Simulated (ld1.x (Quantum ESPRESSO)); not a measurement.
# A TM potential for beryllium, from input to tests, part 2 of 2

Do these settings give a usable potential? It is generated, then checked for transferability, scattering, ghosts and hardness.

ld1.x (Quantum ESPRESSO) 7.5; LDA (PW92), scalar-relativistic. Earlier steps stand in the parts before.

### Step 3. Configuration tests

Input file Be.test.in:

```
 &input
   title='Be', zed=4., rel=1, dft='PW', iswitch=2,
   config='[He] 2s2 2p0 3d-2'
 /
 &test
   file_pseudo='Be.UPF', nconf=10,
   configts(1)='1s2 2s2 2p0',
   configts(2)='1s2 2s1 2p0',
   configts(3)='1s2 2s0 2p0',
   configts(4)='1s2 2s1.5 2p0',
   configts(5)='1s2 2s0 2p1',
   configts(6)='1s2 2s1 2p1',
   configts(7)='1s2 2s0 2p2',
   configts(8)='1s1 2s2 2p0',
   configts(9)='1s2 2s1 2p0', lsdts(9)=1,
   configts(10)='1s2 2s1.5 2p0', lsdts(10)=1
 /
```

Command:

```sh
ld1.x < Be.test.in > Be.test.out
```

Be.test.out, the pseudopotential blocks, each with the warnings that came before it:

```text
     Warning: n=1, l=0 expected 0 nodes, found 1
     ---------------------- Testing the pseudopotential ----------------------

     Be
     scalar relativistic calculation

     atomic number is  4.00   valence charge is  4.00
     dft =PW   lsd =0 sic =0 latt =0  beta=0.20 tr2=1.0E-14
     mesh =1041 r(mesh) = 100.85720 xmin = -7.00 dx = 0.01250

     n l     nl             e AE (Ry)        e PS (Ry)    De AE-PS (Ry)
     1 0     1S   1( 2.00)       -7.71342       -7.71351        0.00009
     2 0     2S   1( 2.00)       -0.41161       -0.33200       -0.07961  !
     2 1     2P   1( 0.00)       -0.15435       -0.15435        0.00000

     eps = 6.9E-15  iter = 10

     Etot =     -28.898536 Ry,     -14.449268 Ha,    -393.184614 eV
     Etotps =   -27.921640 Ry,     -13.960820 Ha,    -379.893268 eV

     Ekin =      24.872644 Ry,      12.436322 Ha,     338.409558 eV
     Encl =     -27.253057 Ry,     -13.626529 Ha,    -370.796734 eV
     Ehrt =      13.339558 Ry,       6.669779 Ha,     181.493929 eV
     Ecxc =      -4.792969 Ry,      -2.396485 Ha,     -65.211668 eV
     Epseu=     -34.087815 Ry,     -17.043908 Ha,    -463.788353 eV

     ---------------------- End of pseudopotential test ----------------------

     BEWARE! Errors in PS-KS equations
     ---------------------- Testing the pseudopotential ----------------------

     Be
     scalar relativistic calculation

     atomic number is  4.00   valence charge is  4.00
     dft =PW   lsd =0 sic =0 latt =0  beta=0.20 tr2=1.0E-14
     mesh =1041 r(mesh) = 100.85720 xmin = -7.00 dx = 0.01250

     n l     nl             e AE (Ry)        e PS (Ry)    De AE-PS (Ry)
     1 0     1S   1( 2.00)       -8.55697       -8.44664       -0.11033  !
     2 0     2S   1( 1.00)       -1.00256       -0.85382       -0.14874  !
     2 1     2P   1( 0.00)       -0.72159       -0.67055       -0.05105  !

     eps = 2.7E-16  iter =  9

     Etot =     -28.199339 Ry,     -14.099670 Ha,    -383.671556 eV
     Etotps =   -27.335551 Ry,     -13.667776 Ha,    -371.919125 eV
     dEtot_ae =       0.699197 Ry
     dEtot_ps =       0.586089 Ry,   Delta E=       0.113108 Ry

     Ekin =      24.491798 Ry,      12.245899 Ha,     333.227887 eV
     Encl =     -24.426685 Ry,     -12.213343 Ha,    -332.341982 eV
     Ehrt =      10.982002 Ry,       5.491001 Ha,     149.417745 eV
     Ecxc =      -4.411056 Ry,      -2.205528 Ha,     -60.015475 eV
     Epseu=     -33.971610 Ry,     -16.985805 Ha,    -462.207300 eV

     ---------------------- End of pseudopotential test ----------------------

     Warning: n=2, l=1 expected 0 nodes, found 1
     ---------------------- Testing the pseudopotential ----------------------

     Be
     scalar relativistic calculation

     atomic number is  4.00   valence charge is  4.00
     dft =PW   lsd =0 sic =0 latt =0  beta=0.20 tr2=1.0E-14
     mesh =1041 r(mesh) = 100.85720 xmin = -7.00 dx = 0.01250

     n l     nl             e AE (Ry)        e PS (Ry)    De AE-PS (Ry)
     1 0     1S   1( 2.00)       -9.61388       -9.35825       -0.25563  !
     2 0     2S   1( 0.00)       -1.49547       -1.25409       -0.24138  !
     2 1     2P   1( 0.00)       -1.24175       -1.08496       -0.15679  !

     eps = 5.0E-15  iter =  5

     Etot =     -26.893060 Ry,     -13.446530 Ha,    -365.898722 eV
     Etotps =   -26.218149 Ry,     -13.109074 Ha,    -356.716089 eV
     dEtot_ae =       2.005476 Ry
     dEtot_ps =       1.703491 Ry,   Delta E=       0.301985 Ry

     Ekin =      23.751268 Ry,      11.875634 Ha,     323.152468 eV
     Encl =     -20.939652 Ry,     -10.469826 Ha,    -284.898482 eV
     Ehrt =       8.789296 Ry,       4.394648 Ha,     119.584464 eV
     Ecxc =      -4.060822 Ry,      -2.030411 Ha,     -55.250299 eV
     Epseu=     -33.758239 Ry,     -16.879119 Ha,    -459.304239 eV

     ---------------------- End of pseudopotential test ----------------------

     ---------------------- Testing the pseudopotential ----------------------

     Be
     scalar relativistic calculation

     atomic number is  4.00   valence charge is  4.00
     dft =PW   lsd =0 sic =0 latt =0  beta=0.20 tr2=1.0E-14
     mesh =1041 r(mesh) = 100.85720 xmin = -7.00 dx = 0.01250

     n l     nl             e AE (Ry)        e PS (Ry)    De AE-PS (Ry)
     1 0     1S   1( 2.00)       -8.10523       -8.05413       -0.05110  !
     2 0     2S   1( 1.50)       -0.69522       -0.58264       -0.11258  !
     2 1     2P   1( 0.00)       -0.42138       -0.39961       -0.02177  !

     eps = 6.5E-15  iter =  9

     Etot =     -28.623038 Ry,     -14.311519 Ha,    -389.436273 eV
     Etotps =   -27.694061 Ry,     -13.847031 Ha,    -376.796897 eV
     dEtot_ae =       0.275498 Ry
     dEtot_ps =       0.227579 Ry,   Delta E=       0.047919 Ry

     Ekin =      24.727636 Ry,      12.363818 Ha,     336.436627 eV
     Encl =     -25.935907 Ry,     -12.967954 Ha,    -352.875998 eV
     Ehrt =      12.164826 Ry,       6.082413 Ha,     165.510892 eV
     Ecxc =      -4.607693 Ry,      -2.303846 Ha,     -62.690855 eV
     Epseu=     -34.042923 Ry,     -17.021462 Ha,    -463.177564 eV

     ---------------------- End of pseudopotential test ----------------------

     ---------------------- Testing the pseudopotential ----------------------

     Be
     scalar relativistic calculation

     atomic number is  4.00   valence charge is  4.00
     dft =PW   lsd =0 sic =0 latt =0  beta=0.20 tr2=1.0E-14
     mesh =1041 r(mesh) = 100.85720 xmin = -7.00 dx = 0.01250

     n l     nl             e AE (Ry)        e PS (Ry)    De AE-PS (Ry)
     1 0     1S   1( 2.00)       -8.58853       -8.45278       -0.13575  !
     2 0     2S   1( 0.00)       -1.00791       -0.85053       -0.15738  !
     2 1     2P   1( 1.00)       -0.72833       -0.66738       -0.06095  !

     eps = 8.0E-17  iter =  9

     Etot =     -27.919073 Ry,     -13.959536 Ha,    -379.858338 eV
     Etotps =   -27.152337 Ry,     -13.576169 Ha,    -369.426369 eV
     dEtot_ae =       0.979463 Ry
     dEtot_ps =       0.769303 Ry,   Delta E=       0.210160 Ry

     Ekin =      24.557603 Ry,      12.278802 Ha,     334.123211 eV
     Encl =     -24.457186 Ry,     -12.228593 Ha,    -332.756961 eV
     Ehrt =      10.965899 Ry,       5.482950 Ha,     149.198659 eV
     Ecxc =      -4.389495 Ry,      -2.194747 Ha,     -59.722120 eV
     Epseu=     -33.829159 Ry,     -16.914580 Ha,    -460.269159 eV

     ---------------------- End of pseudopotential test ----------------------

     BEWARE! Errors in PS-KS equations
     ---------------------- Testing the pseudopotential ----------------------

     Be
     scalar relativistic calculation

     atomic number is  4.00   valence charge is  4.00
     dft =PW   lsd =0 sic =0 latt =0  beta=0.20 tr2=1.0E-14
     mesh =1041 r(mesh) = 100.85720 xmin = -7.00 dx = 0.01250

     n l     nl             e AE (Ry)        e PS (Ry)    De AE-PS (Ry)
     1 0     1S   1( 2.00)       -7.80926       -7.75619       -0.05306  !
     2 0     2S   1( 1.00)       -0.45098       -0.34871       -0.10227  !
     2 1     2P   1( 1.00)       -0.19109       -0.17087       -0.02021  !

     eps = 4.7E-15  iter = 11

     Etot =     -28.639966 Ry,     -14.319983 Ha,    -389.666582 eV
     Etotps =   -27.743916 Ry,     -13.871958 Ha,    -377.475212 eV
     dEtot_ae =       0.258571 Ry
     dEtot_ps =       0.177724 Ry,   Delta E=       0.080847 Ry

     Ekin =      24.908246 Ry,      12.454123 Ha,     338.893945 eV
     Encl =     -27.129641 Ry,     -13.564821 Ha,    -369.117571 eV
     Ehrt =      13.208470 Ry,       6.604235 Ha,     179.710387 eV
     Ecxc =      -4.753384 Ry,      -2.376692 Ha,     -64.673079 eV
     Epseu=     -33.977607 Ry,     -16.988803 Ha,    -462.288893 eV

     ---------------------- End of pseudopotential test ----------------------

     BEWARE! Errors in PS-KS equations
     ---------------------- Testing the pseudopotential ----------------------

     Be
     scalar relativistic calculation

     atomic number is  4.00   valence charge is  4.00
     dft =PW   lsd =0 sic =0 latt =0  beta=0.20 tr2=1.0E-14
     mesh =1041 r(mesh) = 100.85720 xmin = -7.00 dx = 0.01250

     n l     nl             e AE (Ry)        e PS (Ry)    De AE-PS (Ry)
     1 0     1S   1( 2.00)       -7.88986       -7.79515       -0.09472  !
     2 0     2S   1( 0.00)       -0.48129       -0.36308       -0.11821  !
     2 1     2P   1( 2.00)       -0.21935       -0.18498       -0.03436  !

     eps = 4.9E-15  iter = 14

     Etot =     -28.378983 Ry,     -14.189492 Ha,    -386.115735 eV
     Etotps =   -27.565950 Ry,     -13.782975 Ha,    -375.053853 eV
     dEtot_ae =       0.519553 Ry
     dEtot_ps =       0.355690 Ry,   Delta E=       0.163862 Ry

     Ekin =      24.946403 Ry,      12.473201 Ha,     339.413100 eV
     Encl =     -27.021517 Ry,     -13.510759 Ha,    -367.646471 eV
     Ehrt =      13.090778 Ry,       6.545389 Ha,     178.109115 eV
     Ecxc =      -4.717094 Ry,      -2.358547 Ha,     -64.179337 eV
     Epseu=     -33.864520 Ry,     -16.932260 Ha,    -460.750260 eV

     ---------------------- End of pseudopotential test ----------------------

     ---------------------- Testing the pseudopotential ----------------------

     Be
     scalar relativistic calculation

     atomic number is  4.00   valence charge is  4.00
     dft =PW   lsd =0 sic =0 latt =0  beta=0.20 tr2=1.0E-14
     mesh =1041 r(mesh) = 100.85720 xmin = -7.00 dx = 0.01250

     n l     nl             e AE (Ry)        e PS (Ry)    De AE-PS (Ry)
     1 0     1S   1( 1.00)      -10.98509      -11.04920        0.06411  !
     2 0     2S   1( 2.00)       -1.31459       -1.11122       -0.20337  !
     2 1     2P   1( 0.00)       -1.04043       -0.92322       -0.11721  !

     eps = 6.2E-17  iter =  9

     Etot =     -19.583888 Ry,      -9.791944 Ha,    -266.452373 eV
     Etotps =   -18.565038 Ry,      -9.282519 Ha,    -252.590209 eV
     dEtot_ae =       9.314648 Ry
     dEtot_ps =       9.356602 Ry,   Delta E=      -0.041954 Ry

     Ekin =      15.392288 Ry,       7.696144 Ha,     209.422740 eV
     Encl =     -18.688574 Ry,      -9.344287 Ha,    -254.271005 eV
     Ehrt =       6.126380 Ry,       3.063190 Ha,      83.353645 eV
     Ecxc =      -2.674932 Ry,      -1.337466 Ha,     -36.394302 eV
     Epseu=     -18.720199 Ry,      -9.360100 Ha,    -254.701287 eV

     ---------------------- End of pseudopotential test ----------------------

     ---------------------- Testing the pseudopotential ----------------------

     Be
     scalar relativistic calculation

     atomic number is  4.00   valence charge is  4.00
     dft =PW   lsd =1 sic =0 latt =0  beta=0.20 tr2=1.0E-14
     mesh =1041 r(mesh) = 100.85720 xmin = -7.00 dx = 0.01250

     n l     nl             e AE (Ry)        e PS (Ry)    De AE-PS (Ry)
     1 0     1S   1( 1.00)       -8.56086       -8.44310       -0.11775  !
     2 0     2S   1( 1.00)       -1.05113       -0.89661       -0.15452  !
     2 1     2P   1( 0.00)       -0.76579       -0.71318       -0.05261  !
     1 0     1S   2( 1.00)       -8.52433       -8.42489       -0.09945  !
     2 0     2S   2( 0.00)       -0.87812       -0.73874       -0.13939  !
     2 1     2P   2( 0.00)       -0.60866       -0.55778       -0.05087  !

     eps = 6.3E-15  iter = 16

     Etot =     -28.234845 Ry,     -14.117422 Ha,    -384.154631 eV
     Etotps =   -27.367080 Ry,     -13.683540 Ha,    -372.348088 eV
     dEtot_ae =       0.663691 Ry
     dEtot_ps =       0.554560 Ry,   Delta E=       0.109131 Ry

     Ekin =      24.523911 Ry,      12.261956 Ha,     333.664809 eV
     Encl =     -24.470052 Ry,     -12.235026 Ha,    -332.932019 eV
     Ehrt =      11.012702 Ry,       5.506351 Ha,     149.835447 eV
     Ecxc =      -4.449433 Ry,      -2.224716 Ha,     -60.537615 eV
     Epseu=     -33.984208 Ry,     -16.992104 Ha,    -462.378710 eV

     ---------------------- End of pseudopotential test ----------------------

     ---------------------- Testing the pseudopotential ----------------------

     Be
     scalar relativistic calculation

     atomic number is  4.00   valence charge is  4.00
     dft =PW   lsd =1 sic =0 latt =0  beta=0.20 tr2=1.0E-14
     mesh =1041 r(mesh) = 100.85720 xmin = -7.00 dx = 0.01250

     n l     nl             e AE (Ry)        e PS (Ry)    De AE-PS (Ry)
     1 0     1S   1( 1.00)       -8.11053       -8.05573       -0.05481  !
     2 0     2S   1( 1.00)       -0.71785       -0.60261       -0.11524  !
     2 1     2P   1( 0.00)       -0.44124       -0.41903       -0.02222  !
     1 0     1S   2( 1.00)       -8.09447       -8.04773       -0.04673  !
     2 0     2S   2( 0.50)       -0.66623       -0.55696       -0.10927  !
     2 1     2P   2( 0.00)       -0.39599       -0.37474       -0.02125  !

     eps = 3.1E-15  iter = 10

     Etot =     -28.629443 Ry,     -14.314722 Ha,    -389.523421 eV
     Etotps =   -27.699726 Ry,     -13.849863 Ha,    -376.873966 eV
     dEtot_ae =       0.269093 Ry
     dEtot_ps =       0.221915 Ry,   Delta E=       0.047178 Ry

     Ekin =      24.733239 Ry,      12.366620 Ha,     336.512864 eV
     Encl =     -25.944319 Ry,     -12.972159 Ha,    -352.990439 eV
     Ehrt =      12.171177 Ry,       6.085589 Ha,     165.597306 eV
     Ecxc =      -4.614814 Ry,      -2.307407 Ha,     -62.787743 eV
     Epseu=     -34.045010 Ry,     -17.022505 Ha,    -463.205953 eV

     ---------------------- End of pseudopotential test ----------------------
```


The tests as a table, with energies relative to 1s2 2s2 2p0. Spin-polarised rows fill open shells by Hund's rule and count from the unpolarised reference. A star marks tests that logged a warning.

| valence configuration | charge | ΔE all-electron (eV) | error AE − PS (meV) |
| --- | --- | --- | --- |
| 1s2 2s0 2p0 * | +2 | 27.286 | +4109 |
| 1s2 2s1.5 2p0 | +0.5 | 3.748 | +652 |
| 1s2 2s0 2p1 | +1 | 13.326 | +2859 |
| 1s1 2s2 2p0 | +1 | 126.732 | -571 |
| 1s2 2s1 2p0 (spin-polarised) | +1 | 9.030 | +1485 |
| 1s2 2s1.5 2p0 (spin-polarised) | +0.5 | 3.661 | +642 |

### Step 4. Scattering by logarithmic derivatives

Taken from the files of the generation run. The phase is arctan(r·u′/u) with u = r·R, unwrapped, with energies in Ry. A pole is an energy at which the radial function vanishes at the test radius. The pseudo phase is shifted by a multiple of π to meet the all-electron one at the reference energy. Levels narrower than the energy grid can be missing from the poles. The last column is the largest difference on the grid between −1 and +1 Ry.

| channel | radius (bohr) | reference (Ry) | poles AE | poles PS | window around the reference with phases within 0.05 rad (Ry) | largest difference near zero (rad) |
| --- | --- | --- | --- | --- | --- | --- |
| s | 4.57 | -7.71 | -0.32, 1.45, 4.31 | -0.19, 1.67, 4.71 | below -0.6 | 1.119 |
| p | 4.57 | -0.15 | -0.01, 1.49, 4.01 | -0.01, 1.72, 4.67 | below 0.4 | 0.252 |
| d | 4.57 | 0.25 | 0.97, 3.04 | 0.97, 3.13 | below 1.6 | 0.001 |

Phases (rad) along the scan:

```
E (Ry)    s AE    s PS    d AE    d PS
-10.00   1.501   1.501   1.502   1.502
 -9.52   1.499   1.499   1.500   1.500
 -9.04   1.497   1.497   1.498   1.498
 -8.56   1.495   1.495   1.496   1.496
 -8.08   1.493   1.493   1.494   1.494
 -7.60   1.490   1.490   1.492   1.492
 -7.12   1.488   1.488   1.489   1.489
 -6.64   1.484   1.484   1.487   1.487
 -6.16   1.481   1.481   1.483   1.483
 -5.68   1.477   1.477   1.480   1.480
 -5.20   1.473   1.473   1.476   1.476
 -4.72   1.468   1.468   1.471   1.471
 -4.24   1.462   1.462   1.466   1.466
 -3.76   1.454   1.454   1.460   1.460
 -3.28   1.446   1.446   1.452   1.452
 -2.80   1.434   1.434   1.442   1.442
 -2.32   1.419   1.419   1.431   1.431
 -1.84   1.397   1.397   1.414   1.414
 -1.36   1.361   1.361   1.391   1.391
 -0.88   1.275   1.279   1.352   1.352
 -0.40  -1.256  -0.136   1.274   1.274
  0.08  -1.933  -1.805   0.973   0.973
  0.56  -3.736  -2.741  -1.190  -1.189
  1.04  -4.582  -4.480  -1.603  -1.601
  1.52  -4.729  -4.679  -1.852  -1.835
  2.00  -4.838  -4.775  -4.021  -3.833
  2.48  -5.123  -4.899  -4.591  -4.569
  2.96  -7.376  -5.609  -4.699  -4.686
  3.44  -7.727  -7.583  -4.772  -4.758
  3.92  -7.813  -7.760  -4.885  -4.857
  4.40  -7.862  -7.825  -5.724  -5.466
  4.88  -7.908  -7.868  -7.631  -7.631
```

### Step 5. Plane-wave convergence, by spherical Bessel functions

This step uses the generator's waves and projectors in a separate script. Basis: spherical Bessel functions vanishing at 20 bohr, q² up to the cutoff; potential fixed at the reference.

All-electron valence levels (Ry): 1s -7.7134, 2s -0.4116, 2p -0.1543. The lowest levels of each channel (Ry) by cutoff; the last column sums, over occupied levels, occupation times the distance from the level at 400 Ry. A positive value at high cutoff is not a bound level.

```csv
cutoff (Ry),s #1,s #2,p #1,d #1,f #1,Σ f·Δε (mRy)
8,-1.9769,-0.1290,-0.1543,0.0663,0.1143,11873.4
25,-3.7232,-0.2343,-0.1543,0.0663,0.1143,8170.3
50,-5.6170,-0.2933,-0.1543,0.0663,0.1143,4264.6
100,-7.0875,-0.3224,-0.1543,0.0663,0.1143,1265.5
180,-7.6502,-0.3311,-0.1543,0.0663,0.1143,122.8
260,-7.7080,-0.3319,-0.1543,0.0663,0.1143,5.5
400,-7.7107,-0.3320,-0.1543,0.0663,0.1143,0.0
```

The sum stays within 10 mRy from 260 Ry and within 1 mRy only somewhere over 300 Ry. The sum leaves out empty levels, which can need more. Ghost test: no level below the all-electron spectrum of its channel (s, p, d, f tested).

### Step 6. Outcome

This closing draws on all 2 parts.

| quantity | value |
| --- | --- |
| cutoffs for 10 and 1 mRy, occupied levels | 260 Ry and over 300 Ry |
| bound ghosts | none found |
| largest miss of a reference level | 1083 meV (2s) |
| largest test error (AE − PS), unpolarised tests | +4109 meV, for 1s2 2s0 2p0 (one of 5 tests with a warning) (3 tests unsolved) |
| largest phase difference near zero energy, channels read | 1.119 rad |

**Reading.** Already in the reference configuration the 2s level is off by 1083 meV; it has no partial wave or projector of its own. By total energies transferability is poor: the largest error is 4109 meV on 27.3 eV, for 1s2 2s0 2p0. Of the tests 3 gave no usable energy difference, which is a warning in itself. It counts as very hard, with 260 Ry needed at the looser tolerance. The tighter tolerance needs over 300 Ry, and converged work needs a cutoff nearer that. The slowest occupied level is 1s: taken alone it needs 300 Ry to come within 1 mRy, against 180 Ry for 2s. It is free of bound ghosts as far as tested. Near zero energy the largest phase difference among the channels read is 1.12 rad, in the s channel. These are tests on the free atom; a crystal test is still owed.

The calculation behind this took 2 s of wall time on one thread of Intel Xeon 6975P-C. The machine was shared, so the time is rough.
